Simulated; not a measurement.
# PbSe: band gap under strain, part 2 of 2

Plane waves, PAW. Earlier steps stand in the parts before.

### Step 7. -4.2 % equal strain in all directions: HSE06

Input file input.yaml:

```yaml
crystal:
  lattice:
    - [0.0, 2.9589767269, 2.9589767269]
    - [2.9589767269, 0.0, 2.9589767269]
    - [2.9589767269, 2.9589767269, 0.0]
  atoms:
    - { symbol: Pb, position: [0.0, 0.0, 0.0] }
    - { symbol: Se, position: [0.5, 0.5, 0.5] }
kpoints:
  mp_grid: { grid: [6, 6, 6] }
  band_path:
    path:
      - [0.0, 0.0, 0.0]
      - [0.5, 0.0, 0.5]
      - [0.625, 0.25, 0.625]
      - [0.375, 0.375, 0.75]
      - [0.5, 0.5, 0.5]
      - [0.5, 0.25, 0.75]
      - [-0.020996, -0.018555, 0.487793]
    npoints: 1
hamiltonian:
  xc: hse06
scf:
  occupations: { method: fermi_dirac, width: 0.02 }
  n_extra_bands: 4
output:
  forces: true
  stress: true
  eigenvalues: true
```

On the command line:

```console
$ dft run input.yaml --threads 4 --pin off --max-ram 3686MiB --backend cpu --events-out ev --progress --plain --runs-dir out
```

Standard output (excerpt; [...] marks lines left out):

```text
Warning: output.stress: scf.convergence.dr2_threshold = 1e-7 eV (the SCF's general default) is looser than the 2e-10 eV advised for a printed stress (1e-10 eV for each atom of the cell: 2). What an SCF threshold leaves in a stress goes as its square root, and in the free energy as the [...]
Warning: output.stress: scf.exx.energy_threshold = 1e-6 eV is looser than the 2e-8 eV advised for a stress under a hybrid functional (1e-8 eV for each atom of the cell: 2). Every SCF of the exchange loop can meet its threshold on dr2 while the loop round them stops early: no threshold on [...]
Warning: RAYON_NUM_THREADS=4 ignored (pool sized by the plan → 4); use --threads N
scf.n_extra_bands = 4 over 15 filled bands (N_el = 30.0): the run solves 19 bands
[...]
Pseudopotentials: kind: paw
Pseudopotential: Pb, paw, valence charge 14, recommended cutoff 420 eV (normal), Pb.paw
Pseudopotential: Se, paw, valence charge 16, recommended cutoff 420 eV (normal), Se.paw
Functional definition: HSE06
[...]
Crystal: 2 atoms, lattice volume = 51.815 Å³
Basis set: ecut = 420 eV, 965 PW (Γ), exchange–correlation on 60×60×60 points (8 copies of the dense FFT grid, shifted against one another)
[...]
hybrid outer 2: dexx = +3.243e-7 eV, tail = 3.42e-8 eV, Δε = 1.87e-3 eV (about 8.41e-5 eV left of the loop's levels)
NSCF: frozen V_eff on 7 k-points
hybrid SCF converged: 2 outer / 10 inner (+7 warm-up), last move |dexx| = 3.24e-7 eV, tail = 3.42e-8 eV
Stability not checked: this state was not tested for a lower state beside it, because the functional holds exact exchange (a hybrid, or Hartree-Fock), whose exchange loop this test does not read (fock_operator; see scf.lower_state_search)
Free energy (F): -17381.583984 eV
Frozen-core exchange: fock
[...]
E sigma→0 (E₀):  -17381.583969 eV
Entropy (-TS):   -0.000032 eV (-0.016 meV/atom)
Fermi energy:    10.807049 eV
[...]
--- Forces (eV/Å), atoms counted from 1 ---
  atom   1  Pb    -0.00000000     0.00000000    -0.00000000
  atom   2  Se    -0.00000000    -0.00000000    -0.00000000
[...]
--- Stress (GPa, compression-positive) ---
        8.368592      -0.000000       0.000000
        0.000000       8.368592       0.000000
        0.000000      -0.000000       8.368592
  P = ⅓ Tr σ = 8.3686 GPa (83.686 kbar)
--- Band table (eV; the first three rows and the last of 16) ---
  k-point 0: bands = ["-41.0904", "-41.0904", "-41.0851", "-41.0851", "-41.0851", "-8.3491", "-8.3491", "-8.3304", "-8.3304", "-8.3304", "-5.5196", "4.0806", "7.7847", "7.7847", "7.7847", "16.2159", "16.2159", "16.2159", "17.4211"]
[...]
```

Run time: 91 s. Hardware: 4 threads of Arm Neoverse N1, shared host; peak memory 1.8 GiB.

The HSE06 gap is 0.23 eV, direct at L.

### Step 8. -2.8 % strain along z alone: PBE

Space group I4/mmm (No. 139), tetragonal; conventional cell a = 4.368 Å, c = 6.007 Å, 28.65 Å³ an atom. Around Pb lie 6 Se at 3.00–3.09 Å; around Se lie 6 Pb at 3.00–3.09 Å.

Input file input.yaml:

```yaml
crystal:
  lattice:
    - [0.0, 3.0887022202, 3.0034540389]
    - [3.0887022202, 0.0, 3.0034540389]
    - [3.0887022202, 3.0887022202, 0.0]
  atoms:
    - { symbol: Pb, position: [0.0, 0.0, 0.0] }
    - { symbol: Se, position: [0.5, 0.5, 0.5] }
kpoints:
  mp_grid: { grid: [8, 8, 8] }
  band_path:
    path:
      - [0.0, 0.0, 0.0]
      - [0.5, 0.0, 0.5]
      - [0.625, 0.25, 0.625]
      - [0.375, 0.375, 0.75]
      - [0.5, 0.5, 0.5]
      - [0.5, 0.25, 0.75]
      - [0.0, 0.0, 0.5]
    npoints: 1
hamiltonian:
  xc: pbe
scf:
  occupations: { method: fermi_dirac, width: 0.02 }
  n_extra_bands: 4
output:
  forces: true
  stress: true
  eigenvalues: true
  write_density: true
  write_potential: true
  elf: true
  volumetric_format: npy
```

On the command line:

```console
$ dft run input.yaml --threads 4 --pin off --max-ram 3686MiB --backend cpu --events-out ev --progress --plain --runs-dir out
```

Standard output:

```text
Warning: RAYON_NUM_THREADS=4 ignored (pool sized by the plan → 4); use --threads N
scf.n_extra_bands = 4 over 15 filled bands (N_el = 30.0): the run solves 19 bands
Engine: dft, aarch64-unknown-linux-gnu
Pseudopotentials: kind: paw
Pseudopotential: Pb, paw, valence charge 14, recommended cutoff 420 eV (normal), Pb.paw
Pseudopotential: Se, paw, valence charge 16, recommended cutoff 420 eV (normal), Se.paw
Functional definition: PBE
  parameter kappa = 0.804
  parameter beta = 0.06672455060314922
  exchange = pbe_x(kappa = kappa, mu = beta*pi^2/3)
  correlation = pbe_c(beta = beta)
Crystal: 2 atoms, lattice volume = 57.306 Å³
Basis set: ecut = 420 eV, 1115 PW (Γ), exchange–correlation on 60×60×60 points (8 copies of the dense FFT grid, shifted against one another)
Bands: 19, of which v1, the nominal top of the filled ones, is band 15 counted from 1 (14 counted from 0)
Symmetry: 16 space group operations
Space group: I4/mmm (ITA 139), of the structure as read, at distance tolerance 3.9e-5 Å
k-points: 59 of 512
Non-local potential: Pb, projectors of the file, l = 0: 2, l = 1: 2, l = 2: 2, l = 3: 2
Non-local potential: Se, projectors of the file, l = 0: 2, l = 1: 2, l = 2: 3, l = 3: 1
PAW form: soft (Blöchl's): semilocal exchange-correlation on the pseudo side does not see the compensation charge
PAW one-centre angular grid: Pb, 590 points (default); XC on 64 Gauss nodes
PAW one-centre angular grid: Se, 590 points (default); XC on 64 Gauss nodes
Initial density: superposition of atomic densities (neutral atoms: chi_scale 0, normalization atom), corrected by the library's trained network
Initial wavefunctions: pseudopotential atomic-orbital guess
Functional: x = pbe(κ = 0.804, μ = 0.2195149727645171), c = pbe(β = 0.06672455060314922)
SCF iter   1: F=—  HF=-17376.590700 eV  |F-HF|=—  |Δ(HF+E_count)|=         —  Δρ=6.17e-4  dr2=2.24e-4  ethr=1.77e-3  ⟨swp⟩=6.3  Hψ=5459  notcnv=0
preconditioner: auto → none  [insulator: Δε(μ)=0.263 eV  Ē_g=15.328 eV  σ=0.020 eV  W_gap=1.00  n_scr=14 (ndim 8)  ℏωp=21.9 eV  f_vac=0.020  D(μ)=0.00/eV (n_scr^D=0)  ε∞_Penn≈3.0]
SCF iter   2: F=—  HF=-17376.590057 eV  |F-HF|=—  |Δ(HF+E_count)|=   6.43e-4  Δρ=3.76e-4  dr2=4.40e-5  ethr=7.45e-7  ⟨swp⟩=2.7  Hψ=2661  notcnv=0
SCF iter   3: F=—  HF=-17376.590063 eV  |F-HF|=—  |Δ(HF+E_count)|=   5.70e-6  Δρ=1.85e-4  dr2=9.97e-6  ethr=1.47e-7  ⟨swp⟩=2.0  Hψ=1995  notcnv=0
SCF iter   4: F=—  HF=-17376.590080 eV  |F-HF|=—  |Δ(HF+E_count)|=   1.72e-5  Δρ=5.07e-5  dr2=1.83e-6  ethr=3.32e-8  ⟨swp⟩=2.0  Hψ=2007  notcnv=0
SCF iter   5: F=—  HF=-17376.590079 eV  |F-HF|=—  |Δ(HF+E_count)|=   7.71e-7  Δρ=1.83e-5  dr2=2.25e-7  ethr=6.10e-9  ⟨swp⟩=2.0  Hψ=1690  notcnv=0
SCF iter   6: F=-17376.590079 eV  HF=-17376.590079 eV  |F-HF|=8.63e-9  |Δ(HF+E_count)|=   7.24e-8  Δρ=4.30e-6  dr2=9.54e-9  ethr=3.33e-10  ⟨swp⟩=9.0  Hψ=8220  notcnv=0
SCF 1 converged in 6 iterations: F = -17376.590079 eV  dr2 = 9.54e-9
  Residual-converged pass: ⟨swp⟩=1.0  Hψ=1357  notcnv=0  max |occ|·‖R‖ = 7.1e-9 eV (tolerance 1.0e-8 eV)  dr2=9.54e-9  dr2_onsite=4.24e-9  max |Δocc| = 1.1e-14
NSCF: frozen V_eff on 7 k-points
SCF converged after 6 iterations
Free energy (F): -17376.590079 eV
Harris-Foulkes:  -17376.590079 eV  (|F-HF|=8.63e-9)
Internal energy: -17376.590072 eV  (E = F + TS)
E sigma→0 (E₀):  -17376.590076 eV
Entropy (-TS):   -0.000007 eV (-0.003 meV/atom)
Fermi energy:    9.194460 eV
--- Per-component energies (eV) ---
  E_band       = -424.833596
  E_kinetic    = 406.346284
  E_local      = -3528.160744  (includes V_loc(G=0)·N_el)
  E_nonlocal   = -245.939911
  E_hartree    = 1643.238616
  E_xc         = -325.877644
  E_vxc        = -231.606041  (∫ρ·V_xc dr)
  E_paw        = -12314.661248  (= ΣΔE_a)
  E_vpaw       = -111.944191  (= ΣTr[D̂ρ^β])
  E_aug_tail   = -0.000545  (compensation charges beyond the density's cutoff)
  E_ewald      = -3011.534880
  E_smearing   = -0.000007  (= −TS)
  E_closure    = -0.000000  (closes the sum)
  Σ components = -17376.590079   (vs F -17376.590079, Δ=0.00e0)
--- Forces (eV/Å), atoms counted from 1 ---
  atom   1  Pb    -0.00000000     0.00000000     0.00000000
  atom   2  Se     0.00000000     0.00000000     0.00000000
  max |Σ_I F_I| component: 7.89e-31 eV/Å
--- Stress (GPa, compression-positive) ---
        1.317504       0.000000       0.000000
        0.000000       1.317504       0.000000
        0.000000       0.000000       5.113882
  P = ⅓ Tr σ = 2.5830 GPa (25.830 kbar)
--- Band table (eV; the first three rows and the last of 59) ---
  k-point 0: bands = ["-38.1843", "-38.1826", "-38.1813", "-38.1813", "-38.1805", "-7.8090", "-7.8082", "-7.8026", "-7.8026", "-7.7957", "-4.5654", "2.7509", "6.9834", "7.2380", "7.2380", "13.5416", "13.5416", "14.2010", "15.5091"]
  k-point 1: bands = ["-38.1843", "-38.1826", "-38.1813", "-38.1813", "-38.1805", "-7.8108", "-7.8078", "-7.8017", "-7.7981", "-7.7967", "-4.4472", "2.3517", "7.1025", "7.2651", "7.4555", "12.5893", "12.8913", "13.3810", "15.3843"]
  k-point 2: bands = ["-38.1842", "-38.1826", "-38.1813", "-38.1813", "-38.1805", "-7.8186", "-7.8116", "-7.8035", "-7.7884", "-7.7856", "-4.1226", "1.4742", "7.2831", "7.3487", "7.9946", "11.1571", "11.8117", "12.1572", "15.5750"]
  k-point 58: bands = ["-38.1843", "-38.1826", "-38.1812", "-38.1812", "-38.1806", "-7.9322", "-7.8287", "-7.7866", "-7.7552", "-7.7552", "-3.0413", "1.5898", "4.0100", "5.7582", "5.7582", "12.6612", "14.5595", "14.5595", "15.3218"]
```

Wall time 2.8 s (4 threads of Arm Neoverse N1, shared host); peak memory 0.39 GiB.

Gap with PBE: 0.26 eV, direct (L).

Levels at the named points, in eV from the top of band v (v: the last filled band by count, c: the next):

```tsv
point	v−1	v	c	c+1
Γ	-1.83	-1.83	4.48	4.48
X	-3.40	-3.10	3.71	5.31
U	-2.73	-2.37	3.31	4.09
K	-2.81	-2.52	3.34	3.96
L	-1.47	0.00	0.26	1.60
W	-4.27	-0.89	1.82	4.84
```

### Step 9. -2.8 % strain along z alone: r2SCAN

input.yaml, as its differences from that of step 8:

```diff
@@ -21,5 +21,5 @@
 hamiltonian:
-  xc: pbe
+  xc: r2scan
 scf:
-  occupations: { method: fermi_dirac, width: 0.02 }
+  occupations: { method: fixed }
   n_extra_bands: 4
```

On the command line:

```console
$ dft run input.yaml --threads 4 --pin off --max-ram 3686MiB --backend cpu --events-out ev --progress --plain --runs-dir out
```

Standard output (excerpt; [...] marks lines left out):

```text
Warning: RAYON_NUM_THREADS=4 ignored (pool sized by the plan → 4); use --threads N
scf.n_extra_bands = 4 over 15 filled bands (N_el = 30.0): the run solves 19 bands
[...]
Pseudopotentials: kind: paw
Pseudopotential: Pb, paw, valence charge 14, recommended cutoff 500 eV (meta_gga), Pb.paw
Pseudopotential: Se, paw, valence charge 16, recommended cutoff 500 eV (meta_gga), Se.paw
Functional definition: r2SCAN
[...]
Crystal: 2 atoms, lattice volume = 57.306 Å³
Basis set: ecut = 500 eV, 1451 PW (Γ), exchange–correlation on 128×128×128 points (64 copies of the dense FFT grid, shifted against one another)
Bands: 19, of which v1, the nominal top of the filled ones, is band 15 counted from 1 (14 counted from 0)
Symmetry: 16 space group operations
Space group: I4/mmm (ITA 139), of the structure as read, at distance tolerance 3.9e-5 Å
k-points: 59 of 512
[...]
SCF iter   6: F=-17400.312867 eV  HF=-17400.312867 eV  |F-HF|=3.46e-8  |Δ(HF+E_count)|=   2.49e-7  Δρ=1.51e-5  dr2=5.99e-8  dr2_τ=2.30e-9  ethr=3.33e-10  ⟨swp⟩=11.0  Hψ=8680  notcnv=0
[...]
NSCF: frozen V_eff on 7 k-points
SCF converged after 6 iterations
Free energy (F): -17400.312867 eV
[...]
E sigma→0 (E₀):  -17400.312867 eV
Fermi energy:    8.922769 eV
[...]
--- Forces (eV/Å), atoms counted from 1 ---
  atom   1  Pb    -0.00000000     0.00000000     0.00000000
  atom   2  Se     0.00000000     0.00000000     0.00000000
[...]
--- Stress (GPa, compression-positive) ---
        0.381584       0.000000       0.000000
        0.000000       0.381584      -0.000000
        0.000000       0.000000       4.240837
  P = ⅓ Tr σ = 1.6680 GPa (16.680 kbar)
--- Band table (eV; the first three rows and the last of 59) ---
  k-point 0: bands = ["-39.1407", "-39.1385", "-39.1363", "-39.1363", "-39.1351", "-8.6304", "-8.6256", "-8.6229", "-8.6229", "-8.6120", "-5.2658", "2.5655", "6.6756", "6.9379", "6.9379", "13.7119", "13.7119", "14.3967", "15.7966"]
[...]
```

Run time: 6.4 s. Hardware: 4 threads of Arm Neoverse N1, shared host; peak memory 0.53 GiB.

r2SCAN gives a direct gap of 0.54 eV at L.

Stress along x, y, z: 0.38, 0.38, 4.24 GPa (compression positive).

### Step 10. -2.8 % strain along z alone: HSE06

input.yaml, as its differences from that of step 9:

```diff
@@ -9,3 +9,3 @@
 kpoints:
-  mp_grid: { grid: [8, 8, 8] }
+  mp_grid: { grid: [6, 6, 6] }
   band_path:
@@ -21,3 +21,3 @@
 hamiltonian:
-  xc: r2scan
+  xc: hse06
 scf:
@@ -29,5 +29 @@
   eigenvalues: true
-  write_density: true
-  write_potential: true
-  elf: true
-  volumetric_format: npy
```

On the command line:

```console
$ dft run input.yaml --threads 4 --pin off --max-ram 3686MiB --backend cpu --events-out ev --progress --plain --runs-dir out
```

Standard output (excerpt; [...] marks lines left out):

```text
Warning: output.stress: scf.convergence.dr2_threshold = 1e-7 eV (the SCF's general default) is looser than the 2e-10 eV advised for a printed stress (1e-10 eV for each atom of the cell: 2). What an SCF threshold leaves in a stress goes as its square root, and in the free energy as the [...]
Warning: output.stress: scf.exx.energy_threshold = 1e-6 eV is looser than the 2e-8 eV advised for a stress under a hybrid functional (1e-8 eV for each atom of the cell: 2). Every SCF of the exchange loop can meet its threshold on dr2 while the loop round them stops early: no threshold on [...]
Warning: RAYON_NUM_THREADS=4 ignored (pool sized by the plan → 4); use --threads N
scf.n_extra_bands = 4 over 15 filled bands (N_el = 30.0): the run solves 19 bands
[...]
Pseudopotentials: kind: paw
Pseudopotential: Pb, paw, valence charge 14, recommended cutoff 420 eV (normal), Pb.paw
Pseudopotential: Se, paw, valence charge 16, recommended cutoff 420 eV (normal), Se.paw
Functional definition: HSE06
[...]
davidson cushion auto → on  (no smearing: the cushion is to keep the highest requested band from converging to the state above it; pin scf.eigensolver.cushion to override)
[...]
hybrid outer 2: dexx = +3.595e-7 eV, tail = 1.39e-8 eV, Δε = 1.86e-3 eV (about 5.66e-5 eV left of the loop's levels)
NSCF: frozen V_eff on 7 k-points
hybrid SCF converged: 2 outer / 11 inner (+3 warm-up), last move |dexx| = 3.59e-7 eV, tail = 1.39e-8 eV
Stability not checked: this state was not tested for a lower state beside it, because the functional holds exact exchange (a hybrid, or Hartree-Fock), whose exchange loop this test does not read (fock_operator; see scf.lower_state_search)
Free energy (F): -17381.727425 eV
Frozen-core exchange: fock
[...]
E sigma→0 (E₀):  -17381.727425 eV
Fermi energy:    8.801069 eV
[...]
--- Forces (eV/Å), atoms counted from 1 ---
  atom   1  Pb    -0.00000000     0.00000000     0.00000000
  atom   2  Se    -0.00000000     0.00000000    -0.00000000
[...]
--- Stress (GPa, compression-positive) ---
        0.173570       0.000000       0.000000
        0.000000       0.173570       0.000000
        0.000000       0.000000       3.980683
  P = ⅓ Tr σ = 1.4426 GPa (14.426 kbar)
--- Band table (eV; the first three rows and the last of 30) ---
  k-point 0: bands = ["-42.3690", "-42.3668", "-42.3645", "-42.3645", "-42.3635", "-9.8964", "-9.8852", "-9.8851", "-9.8782", "-9.8782", "-6.2722", "2.1365", "6.3702", "6.6533", "6.6533", "14.0193", "14.0193", "14.7084", "15.8598"]
[...]
```

Wall time 1.7 min (4 threads of Arm Neoverse N1, shared host); peak memory 1.9 GiB.

HSE06 gives a direct gap of 0.66 eV at L.

### Step 11. What strain did

The summary covers parts 1 to 2.

Least gap in eV (negative: overlap):

| state | PBE | r2SCAN | HSE06 |
| --- | --- | --- | --- |
| +5.2 % biaxial strain in the (111) plane, free along [111] | -0.06 | 0.18 | 0.32 |
| -4.2 % equal strain in all directions | 0.00 | 0.16 | 0.23 |
| -2.8 % strain along z alone | 0.26 | 0.54 | 0.66 |

**Reading.** In PBE the gap is least under +5.2 % biaxial strain in the (111) plane, free along [111] (-0.06 eV) and largest under -2.8 % strain along z alone (0.26 eV). Under +5.2 % biaxial strain in the (111) plane, free along [111] and under -4.2 % equal strain in all directions PBE gives no gap, or under 0.02 eV, while HSE06 has one. Spin-orbit coupling is left out of the table, though the cell holds Pb (Z = 82); in an element this heavy it can shift bands and gaps by tenths of an eV.
